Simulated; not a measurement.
# TiSe (P4/nmm): equation of state

How stiff is TiSe in PBEsol, and what volume does it want? The cell is scaled to several volumes.

All numbers are computed with an electronic-structure code; they aren't measurements. Logs are shortened: lines on timing, memory, paths and dates and some standing lists are left out, and cuts for length are marked.

## Step 1: The structure

It takes space group P4/nmm (No. 129, tetragonal). The conventional cell has a = 4.178 Å, b = 4.178 Å, c = 5.984 Å, α = 90.00°, β = 90.00°, γ = 90.00°. Se (site symmetry 4mm) has 4 Ti at 2.53 Å as nearest neighbours. Ti (site symmetry -4m2) is surrounded by 4 Se at 2.53 Å.

The cell comes from a database or a generator and needn't be the stable form of this composition.

## Step 2: Single point, PBEsol, 24.55 Å³/atom (volume scaled by 0.94)

input.yaml reads:

```yaml
crystal:
  lattice:
    - [4.0930604745, 0.0, 0.0]
    - [0.0, 4.0930604745, 0.0]
    - [0.0, 0.0, 5.8622576395]
  atoms:
    - { symbol: Se, position: [0.0, 0.5, 0.760556] }
    - { symbol: Se, position: [0.5, 0.0, 0.239444] }
    - { symbol: Ti, position: [0.0, 0.0, 0.0] }
    - { symbol: Ti, position: [0.5, 0.5, 0.0] }
hamiltonian:
  xc: pbesol
  pseudopotentials: { kind: paw }
kpoints:
  mp_grid: { grid: [7, 7, 5] }
scf:
  occupations: { method: fermi_dirac, width: 0.05 }
output:
  forces: true
  stress: true
  eigenvalues: true
```

Potentials or basis: built-in PAW.

Launch:

```console
dft run input.yaml --threads 2 --pin off --max-ram 5632MiB --backend cpu --events-out ev --progress --plain --runs-dir out
```

Standard output:

```text
Warning: RAYON_NUM_THREADS=2 ignored (pool sized by the plan → 2); use --threads N
Engine: dft, aarch64-unknown-linux-gnu
Pseudopotentials: kind: paw
Pseudopotential: Se, paw, valence charge 16, recommended cutoff 420 eV (normal), Se.paw
Pseudopotential: Ti, paw, valence charge 12, recommended cutoff 420 eV (normal), Ti.paw
Functional definition: PBEsol
  exchange = pbesol_x
  correlation = pbesol_c
Crystal: 4 atoms, lattice volume = 98.211 Å³
Basis set: ecut = 420 eV, 1907 PW (Γ), exchange–correlation on 60×60×80 points (8 copies of the dense FFT grid, shifted against one another)
Bands: 34, of which v1, the nominal top of the filled ones, is band 28 counted from 1 (27 counted from 0)
Symmetry: 16 space group operations
Space group: P4/nmm (ITA 129), of the structure as read, at distance tolerance 4.6e-5 Å
k-points: 30 of 245
Non-local potential: Se, projectors of the file, l = 0: 2, l = 1: 2, l = 2: 3, l = 3: 1
Non-local potential: Ti, projectors of the file, l = 0: 3, l = 1: 2, l = 2: 3, l = 3: 1
PAW form: soft (Blöchl's): semilocal exchange-correlation on the pseudo side does not see the compensation charge
PAW frozen core: Se, regenerated for the run's functional, and the local potential with it (the file was generated under x = pbe(κ = 0.804, μ = 0.2195149727645171), c = pbe(β = 0.06672455060314922))
PAW frozen core: Ti, regenerated for the run's functional, and the local potential with it (the file was generated under x = pbe(κ = 0.804, μ = 0.2195149727645171), c = pbe(β = 0.06672455060314922))
PAW one-centre angular grid: Se, 590 points (default); XC on 64 Gauss nodes
PAW one-centre angular grid: Ti, 590 points (default); XC on 64 Gauss nodes
Initial density: superposition of atomic densities (neutral atoms: chi_scale 0, normalization atom), corrected by the library's trained network
Initial wavefunctions: pseudopotential atomic-orbital guess
Functional: x = pbesol(κ = 0.804, μ = 0.12345679012345678), c = pbesol(β = 0.046)
SCF iter   1: F=—  HF=-15799.503480 eV  |F-HF|=—  |Δ(HF+E_count)|=         —  Δρ=6.39e-3  dr2=3.57e-2  ethr=1.77e-3  ⟨swp⟩=5.7  Hψ=3994  notcnv=0
preconditioner: auto → LDOS  [metal: Δε(μ)=0.070 eV  Ē_g=6.725 eV  σ=0.050 eV  W_gap=0.31  n_scr=28 (ndim 8)  ℏωp=16.8 eV  f_vac=0.172  D(μ)=3.68/eV (n_scr^D=28)  β→1.0]
SCF iter   2: F=—  HF=-15799.497943 eV  |F-HF|=—  |Δ(HF+E_count)|=   5.54e-3  Δρ=3.06e-3  dr2=7.12e-3  ethr=6.38e-5  ⟨swp⟩=2.1  Hψ=2284  notcnv=0
SCF iter   3: F=—  HF=-15799.495581 eV  |F-HF|=—  |Δ(HF+E_count)|=   2.36e-3  Δρ=8.84e-4  dr2=8.67e-4  ethr=1.27e-5  ⟨swp⟩=2.0  Hψ=2040  notcnv=0
SCF iter   4: F=—  HF=-15799.495385 eV  |F-HF|=—  |Δ(HF+E_count)|=   1.96e-4  Δρ=2.29e-4  dr2=7.07e-5  ethr=1.55e-6  ⟨swp⟩=2.0  Hψ=1320  notcnv=0
SCF iter   5: F=—  HF=-15799.495318 eV  |F-HF|=—  |Δ(HF+E_count)|=   6.63e-5  Δρ=4.91e-5  dr2=3.02e-6  ethr=1.26e-7  ⟨swp⟩=2.3  Hψ=1622  notcnv=0
SCF iter   6: F=—  HF=-15799.495318 eV  |F-HF|=—  |Δ(HF+E_count)|=   3.63e-7  Δρ=1.23e-5  dr2=1.07e-7  ethr=5.39e-9  ⟨swp⟩=2.0  Hψ=1803  notcnv=0
SCF iter   7: F=-15799.495318 eV  HF=-15799.495318 eV  |F-HF|=1.01e-8  |Δ(HF+E_count)|=   2.56e-8  Δρ=4.23e-6  dr2=1.58e-8  ethr=1.79e-10  ⟨swp⟩=4.2  Hψ=3718  notcnv=0
SCF 1 converged in 7 iterations: F = -15799.495318 eV  dr2 = 1.58e-8
SCF converged after 7 iterations
Free energy (F): -15799.495318 eV
Harris-Foulkes:  -15799.495318 eV  (|F-HF|=1.01e-8)
Internal energy: -15799.465500 eV  (E = F + TS)
E sigma→0 (E₀):  -15799.480409 eV
Entropy (-TS):   -0.029818 eV (-7.454 meV/atom)
Fermi energy:    8.538713 eV
--- Per-component energies (eV) ---
  E_band       = -1217.047502
  E_kinetic    = 788.238701
  E_local      = -8302.208182  (includes V_loc(G=0)·N_el)
  E_nonlocal   = -1164.678464
  E_hartree    = 3904.929581
  E_xc         = -401.755111
  E_vxc        = -441.445372  (∫ρ·V_xc dr)
  E_paw        = -5781.942326  (= ΣΔE_a)
  E_vpaw       = 93.182130  (= ΣTr[D̂ρ^β])
  E_aug_tail   = -0.000908  (compensation charges beyond the density's cutoff)
  E_ewald      = -4844.344459
  E_core_change = 2.295669  (= ΣΔE_core)
  E_smearing   = -0.029818  (= −TS)
  E_closure    = 0.000000  (closes the sum)
  Σ components = -15799.495318   (vs F -15799.495318, Δ=0.00e0)
--- Forces (eV/Å), atoms counted from 1 ---
  atom   1  Se     0.00000000     0.00000000    -0.40129542
  atom   2  Se     0.00000000     0.00000000     0.40129542
  atom   3  Ti     0.00000000     0.00000000     0.00000000
  atom   4  Ti     0.00000000     0.00000000     0.00000000
  max |Σ_I F_I| component: 2.78e-17 eV/Å
--- Stress (GPa, compression-positive) ---
        1.853969       0.000000       0.000000
        0.000000       1.853969       0.000000
        0.000000       0.000000       1.070123
  P = ⅓ Tr σ = 1.5927 GPa (15.927 kbar)
--- Band table (eV; the first three rows and the last of 30) ---
  k-point 0: bands = ["-48.2789", "-48.1862", "-39.6756", "-39.6756", "-39.6750", "-39.6750", "-39.6715", "-39.6714", "-39.6670", "-39.6651", "-39.6517", "-39.6515", "-24.8791", "-24.7663", "-24.7519", "-24.7519", "-24.3993", "-24.3993", "-5.6974", "-4.9796", "3.3295", "4.4743", "4.5850", "4.5850", "5.1720", "5.1720", "7.1263", "9.3168", "9.4594", "9.6843", "10.0535", "10.4569", "10.4569", "10.8941"]
  k-point 1: bands = ["-48.2789", "-48.1862", "-39.6756", "-39.6756", "-39.6751", "-39.6751", "-39.6715", "-39.6714", "-39.6670", "-39.6651", "-39.6517", "-39.6515", "-24.8792", "-24.7663", "-24.7519", "-24.7519", "-24.3993", "-24.3993", "-5.6524", "-5.0309", "3.3957", "4.3362", "4.5226", "4.5226", "5.2477", "5.2477", "7.1272", "9.2627", "9.3683", "9.7184", "10.4825", "10.4825", "10.7258", "10.8918"]
  k-point 2: bands = ["-48.2789", "-48.1862", "-39.6756", "-39.6756", "-39.6751", "-39.6751", "-39.6715", "-39.6714", "-39.6670", "-39.6651", "-39.6517", "-39.6516", "-24.8793", "-24.7663", "-24.7519", "-24.7519", "-24.3993", "-24.3993", "-5.5576", "-5.1358", "3.5744", "4.0444", "4.4428", "4.4428", "5.3493", "5.3493", "7.1287", "9.1253", "9.4574", "9.9330", "10.5334", "10.5334", "10.8872", "11.6851"]
  k-point 29: bands = ["-48.2340", "-48.2294", "-39.6751", "-39.6751", "-39.6738", "-39.6738", "-39.6713", "-39.6713", "-39.6665", "-39.6664", "-39.6517", "-39.6517", "-24.8293", "-24.8177", "-24.8149", "-24.8095", "-24.3788", "-24.3609", "-4.9496", "-4.9295", "3.3974", "3.4982", "4.6148", "4.6728", "5.3602", "5.3657", "7.7572", "7.8171", "8.2206", "8.2354", "9.6719", "9.8058", "10.1052", "10.1753"]
```

Wall time 3.2 s (2 threads of Arm Neoverse V2, shared host); peak memory 0.4 GiB.

What came out:

| Item | Value |
| --- | --- |
| Free energy | -15799.4953 eV |
| Pressure | 1.6 GPa |
| Largest force | 0.401 eV/Å |
| Band gap on the k mesh | none (metal or under the smearing width) |

Caveat: this functional lacks dispersion, which binds the layers, so the pressure and a relaxed spacing across them are unreliable; the PAW data sets come from PBE, with cores solved anew for the run's functional, which leaves a small shift of forces and pressure.

## Step 3: Single point, PBEsol, 25.08 Å³/atom (volume scaled by 0.96)

input.yaml, as its differences from that of step 2:

```diff
@@ -2,5 +2,5 @@
   lattice:
-    - [4.0930604745, 0.0, 0.0]
-    - [0.0, 4.0930604745, 0.0]
-    - [0.0, 0.0, 5.8622576395]
+    - [4.1218857937, 0.0, 0.0]
+    - [0.0, 4.1218857937, 0.0]
+    - [0.0, 0.0, 5.9035425042]
   atoms:
```

Potentials or basis: built-in PAW.

Launch:

```console
dft run input.yaml --threads 2 --pin off --max-ram 5632MiB --backend cpu --events-out ev --progress --plain --runs-dir out
```

It took 2.9 s on 2 threads of Arm Neoverse V2, shared host; peak memory 0.4 GiB.

The run converged. Its results:

```yaml
Free_energy: -15799.5052 eV
Pressure: -0.1 GPa
Largest_force: 0.133 eV/Å
Band_gap_on_the_k_mesh: none (metal or under the smearing width)
```

Caveat: this functional lacks dispersion, which binds the layers, so the pressure and a relaxed spacing across them are unreliable; the PAW data sets come from PBE, with cores solved anew for the run's functional, which leaves a small shift of forces and pressure.

## Step 4: Single point, PBEsol, 25.60 Å³/atom (volume scaled by 0.98)

input.yaml, as its differences from that of step 3:

```diff
@@ -2,5 +2,5 @@
   lattice:
-    - [4.1218857937, 0.0, 0.0]
-    - [0.0, 4.1218857937, 0.0]
-    - [0.0, 0.0, 5.9035425042]
+    - [4.1503134906, 0.0, 0.0]
+    - [0.0, 4.1503134906, 0.0]
+    - [0.0, 0.0, 5.944257877]
   atoms:
```

Potentials or basis: built-in PAW.

Launch:

```console
dft run input.yaml --threads 2 --pin off --max-ram 5632MiB --backend cpu --events-out ev --progress --plain --runs-dir out
```

Standard output:

```text
Warning: RAYON_NUM_THREADS=2 ignored (pool sized by the plan → 2); use --threads N
[... 7 set-up lines as earlier in the session ...]
Crystal: 4 atoms, lattice volume = 102.390 Å³
Basis set: ecut = 420 eV, 1955 PW (Γ), exchange–correlation on 60×60×80 points (8 copies of the dense FFT grid, shifted against one another)
Bands: 34, of which v1, the nominal top of the filled ones, is band 28 counted from 1 (27 counted from 0)
[... 1 set-up line as earlier in the session ...]
Space group: P4/nmm (ITA 129), of the structure as read, at distance tolerance 4.7e-5 Å
k-points: 30 of 245
[... 10 set-up lines as earlier in the session ...]
SCF iter   1: F=—  HF=-15799.502115 eV  |F-HF|=—  |Δ(HF+E_count)|=         —  Δρ=6.04e-3  dr2=3.34e-2  ethr=1.77e-3  ⟨swp⟩=5.6  Hψ=3966  notcnv=0
preconditioner: auto → LDOS  [metal: Δε(μ)=0.066 eV  Ē_g=6.582 eV  σ=0.050 eV  W_gap=0.30  n_scr=28 (ndim 8)  ℏωp=16.4 eV  f_vac=0.181  D(μ)=3.86/eV (n_scr^D=36)  β→1.0]
SCF iter   2: F=—  HF=-15799.497113 eV  |F-HF|=—  |Δ(HF+E_count)|=   5.00e-3  Δρ=2.84e-3  dr2=6.60e-3  ethr=5.96e-5  ⟨swp⟩=2.1  Hψ=2282  notcnv=0
SCF iter   3: F=—  HF=-15799.494942 eV  |F-HF|=—  |Δ(HF+E_count)|=   2.17e-3  Δρ=8.40e-4  dr2=8.33e-4  ethr=1.18e-5  ⟨swp⟩=2.0  Hψ=2040  notcnv=0
SCF iter   4: F=—  HF=-15799.494761 eV  |F-HF|=—  |Δ(HF+E_count)|=   1.81e-4  Δρ=2.27e-4  dr2=7.05e-5  ethr=1.49e-6  ⟨swp⟩=2.0  Hψ=1318  notcnv=0
SCF iter   5: F=—  HF=-15799.494700 eV  |F-HF|=—  |Δ(HF+E_count)|=   6.16e-5  Δρ=4.98e-5  dr2=3.49e-6  ethr=1.26e-7  ⟨swp⟩=2.2  Hψ=1605  notcnv=0
SCF iter   6: F=—  HF=-15799.494699 eV  |F-HF|=—  |Δ(HF+E_count)|=   6.04e-7  Δρ=1.21e-5  dr2=1.10e-7  ethr=6.23e-9  ⟨swp⟩=2.0  Hψ=1805  notcnv=0
SCF iter   7: F=-15799.494699 eV  HF=-15799.494699 eV  |F-HF|=1.07e-8  |Δ(HF+E_count)|=   3.40e-8  Δρ=4.27e-6  dr2=1.76e-8  ethr=1.79e-10  ⟨swp⟩=4.3  Hψ=3745  notcnv=0
SCF 1 converged in 7 iterations: F = -15799.494699 eV  dr2 = 1.76e-8
SCF converged after 7 iterations
Free energy (F): -15799.494699 eV
Harris-Foulkes:  -15799.494699 eV  (|F-HF|=1.07e-8)
Internal energy: -15799.463185 eV  (E = F + TS)
E sigma→0 (E₀):  -15799.478942 eV
Entropy (-TS):   -0.031514 eV (-7.879 meV/atom)
Fermi energy:    8.055509 eV
--- Per-component energies (eV) ---
  E_band       = -1243.832592
  E_kinetic    = 784.780519
  E_local      = -8406.871581  (includes V_loc(G=0)·N_el)
  E_nonlocal   = -1164.441317
  E_hartree    = 3944.591145
  E_xc         = -400.406801
  E_vxc        = -439.663790  (∫ρ·V_xc dr)
  E_paw        = -5781.892507  (= ΣΔE_a)
  E_vpaw       = 93.175932  (= ΣTr[D̂ρ^β])
  E_aug_tail   = -0.000932  (compensation charges beyond the density's cutoff)
  E_ewald      = -4777.517380
  E_core_change = 2.295669  (= ΣΔE_core)
  E_smearing   = -0.031514  (= −TS)
  E_closure    = 0.000000  (closes the sum)
  Σ components = -15799.494699   (vs F -15799.494699, Δ=0.00e0)
--- Forces (eV/Å), atoms counted from 1 ---
  atom   1  Se     0.00000000     0.00000000     0.11540328
  atom   2  Se     0.00000000     0.00000000    -0.11540328
  atom   3  Ti     0.00000000     0.00000000     0.00000000
  atom   4  Ti     0.00000000     0.00000000    -0.00000000
  max |Σ_I F_I| component: 0.00e0 eV/Å
--- Stress (GPa, compression-positive) ---
       -1.647154       0.000000       0.000000
        0.000000      -1.647154       0.000000
        0.000000       0.000000      -1.280565
  P = ⅓ Tr σ = -1.5250 GPa (-15.250 kbar)
--- Band table (eV; the first three rows and the last of 30) ---
  k-point 0: bands = ["-48.8458", "-48.7680", "-40.1464", "-40.1464", "-40.1459", "-40.1459", "-40.1429", "-40.1428", "-40.1389", "-40.1374", "-40.1251", "-40.1250", "-25.4331", "-25.3377", "-25.2880", "-25.2880", "-24.9804", "-24.9804", "-6.0549", "-5.3958", "2.9722", "4.1140", "4.1990", "4.1990", "4.7085", "4.7085", "6.7192", "8.7961", "8.9036", "9.1448", "9.4478", "9.8688", "9.8688", "10.2822"]
  k-point 1: bands = ["-48.8458", "-48.7680", "-40.1464", "-40.1464", "-40.1460", "-40.1460", "-40.1429", "-40.1428", "-40.1389", "-40.1374", "-40.1251", "-40.1250", "-25.4331", "-25.3377", "-25.2880", "-25.2880", "-24.9804", "-24.9804", "-6.0142", "-5.4419", "3.0435", "3.9669", "4.1398", "4.1398", "4.7791", "4.7791", "6.7200", "8.7170", "8.8423", "9.1831", "9.8916", "9.8916", "10.0902", "10.2802"]
  k-point 2: bands = ["-48.8458", "-48.7680", "-40.1464", "-40.1464", "-40.1460", "-40.1460", "-40.1429", "-40.1428", "-40.1389", "-40.1374", "-40.1251", "-40.1250", "-25.4331", "-25.3377", "-25.2880", "-25.2880", "-24.9804", "-24.9804", "-5.9292", "-5.5355", "3.2465", "3.6461", "4.0650", "4.0650", "4.8723", "4.8723", "6.7214", "8.5935", "8.9219", "9.3860", "9.9364", "9.9364", "10.2763", "11.0203"]
  k-point 29: bands = ["-48.8082", "-48.8043", "-40.1460", "-40.1460", "-40.1450", "-40.1450", "-40.1428", "-40.1428", "-40.1385", "-40.1384", "-40.1252", "-40.1252", "-25.3842", "-25.3790", "-25.3500", "-25.3357", "-24.9631", "-24.9475", "-5.3732", "-5.3543", "3.0142", "3.1083", "4.2004", "4.2585", "4.9066", "4.9102", "7.3176", "7.3724", "7.7533", "7.7654", "9.1489", "9.2787", "9.5294", "9.6057"]
```

Wall time 3.2 s (2 threads of Arm Neoverse V2, shared host); peak memory 0.4 GiB.

What came out:

```
Free energy            : -15799.4947 eV
Pressure               : -1.5 GPa
Largest force          : 0.115 eV/Å
Band gap on the k mesh : none (metal or under the smearing width)
```

Caveat: this functional lacks dispersion, which binds the layers, so the pressure and a relaxed spacing across them are unreliable; the PAW data sets come from PBE, with cores solved anew for the run's functional, which leaves a small shift of forces and pressure.

## Step 5: Single point, PBEsol, 26.12 Å³/atom

input.yaml, as its differences from that of step 4:

```diff
@@ -2,5 +2,5 @@
   lattice:
-    - [4.1503134906, 0.0, 0.0]
-    - [0.0, 4.1503134906, 0.0]
-    - [0.0, 0.0, 5.944257877]
+    - [4.178357, 0.0, 0.0]
+    - [0.0, 4.178357, 0.0]
+    - [0.0, 0.0, 5.984423]
   atoms:
@@ -21 +21,5 @@
   eigenvalues: true
+  write_density: true
+  write_potential: true
+  elf: true
+  volumetric_format: npy
```

Launch:

```console
dft run input.yaml --threads 2 --pin off --max-ram 5632MiB --backend cpu --events-out ev --progress --plain --runs-dir out
```

Wall time 4.5 s (2 threads of Arm Neoverse V2, shared host); peak memory 0.42 GiB.

It converged, with:

```yaml
Free_energy: -15799.4660 eV
Pressure: -2.8 GPa
Largest_force: 0.344 eV/Å
Band_gap_on_the_k_mesh: none (metal or under the smearing width)
```

Caveat: this functional lacks dispersion, which binds the layers, so the pressure and a relaxed spacing across them are unreliable; the PAW data sets come from PBE, with cores solved anew for the run's functional, which leaves a small shift of forces and pressure.

## Step 6: Single point, PBEsol, 26.64 Å³/atom (volume scaled by 1.02)

input.yaml, as its differences from that of step 5:

```diff
@@ -2,5 +2,5 @@
   lattice:
-    - [4.178357, 0.0, 0.0]
-    - [0.0, 4.178357, 0.0]
-    - [0.0, 0.0, 5.984423]
+    - [4.2060290448, 0.0, 0.0]
+    - [0.0, 4.2060290448, 0.0]
+    - [0.0, 0.0, 6.0240560954]
   atoms:
@@ -21,5 +21 @@
   eigenvalues: true
-  write_density: true
-  write_potential: true
-  elf: true
-  volumetric_format: npy
```

Potentials or basis: built-in PAW.

Launch:

```console
dft run input.yaml --threads 2 --pin off --max-ram 5632MiB --backend cpu --events-out ev --progress --plain --runs-dir out
```

Wall time 3 s (2 threads of Arm Neoverse V2, shared host); peak memory 0.41 GiB.

Results (log left out):

- Free energy: -15799.4211 eV
- Pressure: -4.0 GPa
- Largest force: 0.555 eV/Å
- Band gap on the k mesh: none (metal or under the smearing width)

Caveat: this functional lacks dispersion, which binds the layers, so the pressure and a relaxed spacing across them are unreliable; the PAW data sets come from PBE, with cores solved anew for the run's functional, which leaves a small shift of forces and pressure.

## Step 7: Single point, PBEsol, 27.16 Å³/atom (volume scaled by 1.04)

input.yaml, as its differences from that of step 6:

```diff
@@ -2,5 +2,5 @@
   lattice:
-    - [4.2060290448, 0.0, 0.0]
-    - [0.0, 4.2060290448, 0.0]
-    - [0.0, 0.0, 6.0240560954]
+    - [4.2333416871, 0.0, 0.0]
+    - [0.0, 4.2333416871, 0.0]
+    - [0.0, 0.0, 6.0631744389]
   atoms:
```

Launch:

```console
dft run input.yaml --threads 2 --pin off --max-ram 5632MiB --backend cpu --events-out ev --progress --plain --runs-dir out
```

It took 3 s on 2 threads of Arm Neoverse V2, shared host; peak memory 0.41 GiB.

It converged, with:

| Item | Value |
| --- | --- |
| Free energy | -15799.3617 eV |
| Pressure | -5.1 GPa |
| Largest force | 0.751 eV/Å |
| Band gap on the k mesh | none (metal or under the smearing width) |

Caveat: this functional lacks dispersion, which binds the layers, so the pressure and a relaxed spacing across them are unreliable; the PAW data sets come from PBE, with cores solved anew for the run's functional, which leaves a small shift of forces and pressure.

## Step 8: Single point, PBEsol, 27.69 Å³/atom (volume scaled by 1.06)

input.yaml, as its differences from that of step 7:

```diff
@@ -2,5 +2,5 @@
   lattice:
-    - [4.2333416871, 0.0, 0.0]
-    - [0.0, 4.2333416871, 0.0]
-    - [0.0, 0.0, 6.0631744389]
+    - [4.2603063739, 0.0, 0.0]
+    - [0.0, 4.2603063739, 0.0]
+    - [0.0, 0.0, 6.1017944256]
   atoms:
```

Launch:

```console
dft run input.yaml --threads 2 --pin off --max-ram 5632MiB --backend cpu --events-out ev --progress --plain --runs-dir out
```

Run time: 3 s. Hardware: 2 threads of Arm Neoverse V2, shared host; peak memory 0.41 GiB.

The run converged. Its results:

* Free energy: -15799.2892 eV
* Pressure: -6.0 GPa
* Largest force: 0.931 eV/Å
* Band gap on the k mesh: none (metal or under the smearing width)

Caveat: this functional lacks dispersion, which binds the layers, so the pressure and a relaxed spacing across them are unreliable; the PAW data sets come from PBE, with cores solved anew for the run's functional, which leaves a small shift of forces and pressure.

## Step 9: Equation of state, PBEsol

Potentials or basis: built-in PAW.

No new run: the results of the series are fitted here.

Results:

```
Equilibrium volume                        : 25.06 Å³/atom
Bulk modulus at fixed shape and positions : 75 GPa
Pressure derivative of the bulk modulus   : 4.4
```

Energy against volume, from the lowest point:
```
volume (Å³/atom)  energy (meV/atom)
          24.553               2.46
          25.075               0.00
          25.598               2.61
          26.120               9.78
          26.642              21.01
          27.165              35.87
          27.687              54.00
```

Caveat: the cell was scaled at fixed shape and fractional positions, which overstates the stiffness of a crystal with free parameters, most of all of layers and chains; this functional lacks dispersion, which binds the layers, so the pressure and a relaxed spacing across them are unreliable.
